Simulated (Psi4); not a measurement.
# GeH2S (SMILES [SH][GeH]): SCS-MP2/def2-SVP (density fitting)

Aim: the vertical singlet–triplet gap of GeH2S at SCS-MP2/def2-SVP (density fitting), from 2 runs. 

Program for the calculation: Psi4 1.11.

3 further runs of the same task are left out: 2 for a known fault of the program, 1 set aside as unsound or not needed.

### 1 The molecule

GeH2S: 4 atoms, total charge 0, spin state singlet. As SMILES, `[SH][GeH]`. Geometry: relaxed at PBE0-D4/def2-TZVP.

Bond lengths: S1–Ge2 2.225 Å, S1–H3 1.342 Å, Ge2–H4 1.595 Å. Angles: S1–Ge2–H4 93.7°, Ge2–S1–H3 100.2°.

### 2 Energy and forces at SCS-MP2/def2-SVP (density fitting)

job.json

```json
{
 "schema_name": "qcschema_input",
 "schema_version": 1,
 "molecule": {
  "schema_name": "qcschema_molecule",
  "schema_version": 2,
  "symbols": ["S", "Ge", "H", "H"],
  "geometry": [-0.83771559, -2.27107286, 0.51343859, -1.59058248, 1.39442891, -1.40520035, 1.4724746, -1.8181055, 1.45735679, 1.0605143, 2.58117691, -0.60357852],
  "molecular_charge": 0,
  "molecular_multiplicity": 1
 },
 "driver": "gradient",
 "model": {
  "method": "scs-mp2",
  "basis": "def2-SVP"
 },
 "keywords": {
  "reference": "rhf",
  "freeze_core": true,
  "mp2_type": "df",
  "scf_type": "df"
 }
}
```

Run with:

```console
$ psi4 --qcschema job.json -n 1 --memory 1600MB
```

stdout:

```text
[...]
  Running in c1 symmetry.
[...]
  Nuclear repulsion =  147.947927365054483
[...]
  Multiplicity = 1
[...]
  Nalpha       = 25
  Nbeta        = 25
[...]
    Number of basis functions: 60
[...]
   @DF-RHF iter   1: -2472.36744616320220   -3.20395e+00   3.55895e-02 DIIS/ADIIS
[...]
	SCS-MP2 Total Energy (a.u.)        : -2474.00297863901460
	SOS-MP2 Total Energy (a.u.)        : -2473.97159309252356
[...]
   @DF-RHF iter  16: -2473.67182149368500   -1.36424e-12   2.00560e-11 DIIS
[...]
    Orbital Energies [Eh]
    ---------------------
    Doubly Occupied:
       1A   -405.217564     2A    -91.920661     3A    -52.145581
       4A    -46.246414     5A    -46.245076     6A    -46.244236
       7A     -8.956492     8A     -7.202053     9A     -6.643995
      10A     -6.642565    11A     -6.641486    12A     -5.180632
      13A     -5.176372    14A     -5.172126    15A     -1.654758
      16A     -1.652969    17A     -1.647876    18A     -1.645730
      19A     -1.641884    20A     -0.962442    21A     -0.657346
      22A     -0.548087    23A     -0.416299    24A     -0.388281
      25A     -0.346234
[...]
  @DF-RHF Final Energy: -2473.67182149368500
   => Energetics <=
    Nuclear Repulsion Energy =            147.9398009526331919
    One-Electron Energy =               -3740.8289239077175807
    Two-Electron Energy =                1119.2173014613997566
    Total Energy =                      -2473.6718214936845470
[...]
 Multipole Moments:
 ------------------------------------------------------------------------------------
     Multipole            Electronic (a.u.)      Nuclear  (a.u.)        Total (a.u.)
 ------------------------------------------------------------------------------------
 L = 1.  Multiply by 2.5417464519 to convert [e a0] to [Debye]
 Dipole X            :         -3.5646258            3.9383739            0.3737481
 Dipole Y            :          5.8146248           -5.4256735            0.3889512
 Dipole Z            :         -4.2085186            4.2278567            0.0193382
 Magnitude           :                                                    0.5397635
[...]
	SOS-MP2 Total Energy (a.u.)        : -2473.97159311400856
	SCSN-MP2 Total Energy (a.u.)       : -2473.83752973851233
[...]
	SOS-PI-MP2 Total Energy (a.u.)     : -2474.02155505072915
[...]
	MP2 Total Energy (a.u.)            : -2474.01578358912138
[...]
```

The result, in JSON:

```text
{
 "driver": "gradient",
 "model": {
  "method": "scs-mp2",
  "basis": "def2-SVP"
 },
 "success": true,
 "return_result": [0.001179888198110428, 0.002091503262006718, -0.0003027175744617773, -0.004685915797764095, -0.002199379861667295, -0.0013747812540033668, -0.00039682674310745044, -0.0006771841564860787, 9.017313469098518e-05, 0.003902854342761124, 0.0007850607561466547, 0.0015873256937741502],
 "properties": {
  "calcinfo_nbasis": 60,
  "calcinfo_nmo": 60,
  "calcinfo_nalpha": 25,
  "calcinfo_nbeta": 25,
  "calcinfo_natom": 4,
  "nuclear_repulsion_energy": 147.94792736505448,
  "return_energy": -2474.0029786390146,
  "return_gradient": [0.001179888198110428, 0.002091503262006718, -0.0003027175744617773, -0.004685915797764095, -0.002199379861667295, -0.0013747812540033668, -0.00039682674310745044, -0.0006771841564860787, 9.017313469098518e-05, 0.003902854342761124, 0.0007850607561466547, 0.0015873256937741502],
  "mp2_same_spin_correlation_energy": -0.094156639472932,
  "mp2_opposite_spin_correlation_energy": -0.2498148190069652,
  "mp2_singles_energy": 0.0,
  "mp2_doubles_energy": -0.3439714584798972,
  "mp2_correlation_energy": -0.34397145847970023,
  "mp2_total_energy": -2474.015786768195
 }
}
```

Wall time 12 s (1 thread of Intel Xeon 6975P-C (Granite Rapids), shared host); peak memory 0.26 GiB.

### 3 The triplet at the same level

job.py

```python
import psi4

psi4.set_memory('1600 MB')
psi4.set_num_threads(1)
psi4.set_output_file('output.dat', False)

m = psi4.geometry("""
0 3
S
Ge 1 2.225307
H 1 1.342186 2 100.20639
H 2 1.594509 1 93.69268 3 -0.00306
units angstrom
""")

psi4.set_options({
    'basis': 'def2-SVP',
    'reference': 'uhf',
    'freeze_core': True,
    'mp2_type': 'df',
    'scf_type': 'df',
})

e_tot, wfn = psi4.gradient('scs-mp2', return_wfn=True)
print('gradient / Eh bohr^-1')
print(e_tot.np.round(6))
print(f'energy = {wfn.energy():.10f} Eh')
```

Run with:

```console
$ python job.py
```

output.dat:

```text
[...]
  Running in c1 symmetry.
[...]
  Nuclear repulsion =  147.947943402871346
[...]
  Multiplicity = 3
[...]
  Nalpha       = 26
  Nbeta        = 24
[...]
    Number of basis functions: 60
[...]
   @DF-UHF iter   1: -2472.17957250701056   -3.01607e+00   3.58716e-02 ADIIS/DIIS
[...]
	SCS-MP2 Total Energy (a.u.)        : -2473.92163462333519
	SOS-MP2 Total Energy (a.u.)        : -2473.89009756295991
[...]
   @DF-UHF iter  23: -2473.61290919369003   -9.09495e-13   5.37498e-11 DIIS
[...]
   @S^2 Observed:                2.006233702E+00
[...]
    Orbital Energies [Eh]
    ---------------------
    Alpha Occupied:
       1A   -405.230856     2A    -91.912147     3A    -52.157574
       4A    -46.259617     5A    -46.258348     6A    -46.256978
       7A     -8.948080     8A     -7.217906     9A     -6.636325
      10A     -6.634157    11A     -6.633966    12A     -5.195954
      13A     -5.194903    14A     -5.190278    15A     -1.666044
      16A     -1.663845    17A     -1.663211    18A     -1.661801
      19A     -1.660870    20A     -0.964364    21A     -0.710285
      22A     -0.552351    23A     -0.434866    24A     -0.414537
      25A     -0.410786    26A     -0.277688
    Alpha Virtual:
[...]
  @DF-UHF Final Energy: -2473.61290919369003
   => Energetics <=
    Nuclear Repulsion Energy =            147.9560500008198005
    One-Electron Energy =               -3740.5214799208179102
    Two-Electron Energy =                1118.9525207263081938
    Total Energy =                      -2473.6129091936900295
  UHF NO Occupations:
  HONO-2 :   24  A 1.9982887
  HONO-1 :   25  A 1.0000000
[...]
 Multipole Moments:
 ------------------------------------------------------------------------------------
     Multipole            Electronic (a.u.)      Nuclear  (a.u.)        Total (a.u.)
 ------------------------------------------------------------------------------------
 L = 1.  Multiply by 2.5417464519 to convert [e a0] to [Debye]
 Dipole X            :         -0.0000915            0.0000856           -0.0000059
 Dipole Y            :         -2.7498830            2.9332954            0.1834124
 Dipole Z            :          7.9918723           -7.3633730            0.6284993
 Magnitude           :                                                    0.6547148
[...]
	SOS-MP2 Total Energy (a.u.)        : -2473.89007247799691
	SCSN-MP2 Total Energy (a.u.)       : -2473.77943219564668
[...]
	SOS-PI-MP2 Total Energy (a.u.)     : -2473.93626635871442
[...]
	MP2 Total Energy (a.u.)            : -2473.93849393929986
[...]
```

On the terminal:

```text
gradient / Eh bohr^-1
[[ 0.0000e+00  2.3597e-02  2.2658e-02]
 [-1.0000e-06 -3.8149e-02  8.3880e-03]
 [ 1.0000e-06 -1.8110e-03 -1.1222e-02]
 [ 0.0000e+00  1.6363e-02 -1.9824e-02]]
energy = -2473.9216346233 Eh
```

Wall time 14 s (1 thread of Intel Xeon 6975P-C (Granite Rapids), shared host); peak memory 0.27 GiB.

### 4 Summary of results

Level: SCS-MP2/def2-SVP (density fitting).

```
                                        quantity           value
                           singlet: total energy  -2474.00298 Eh
                     singlet: correlation energy      -331.2 mEh
               singlet: largest force on an atom      0.275 eV/Å
                           triplet: total energy  -2473.92163 Eh
                     triplet: correlation energy      -308.7 mEh
      triplet: ⟨S²⟩ of the reference determinant           2.006
               triplet: largest force on an atom      2.009 eV/Å
vertical energy of the triplet above the singlet        2.213 eV
```

At this shape the triplet lies 2.21 eV (214 kJ/mol) above the singlet. The largest force (singlet) is 0.28 eV/Å: the shape isn't a stationary point for this species at this level.
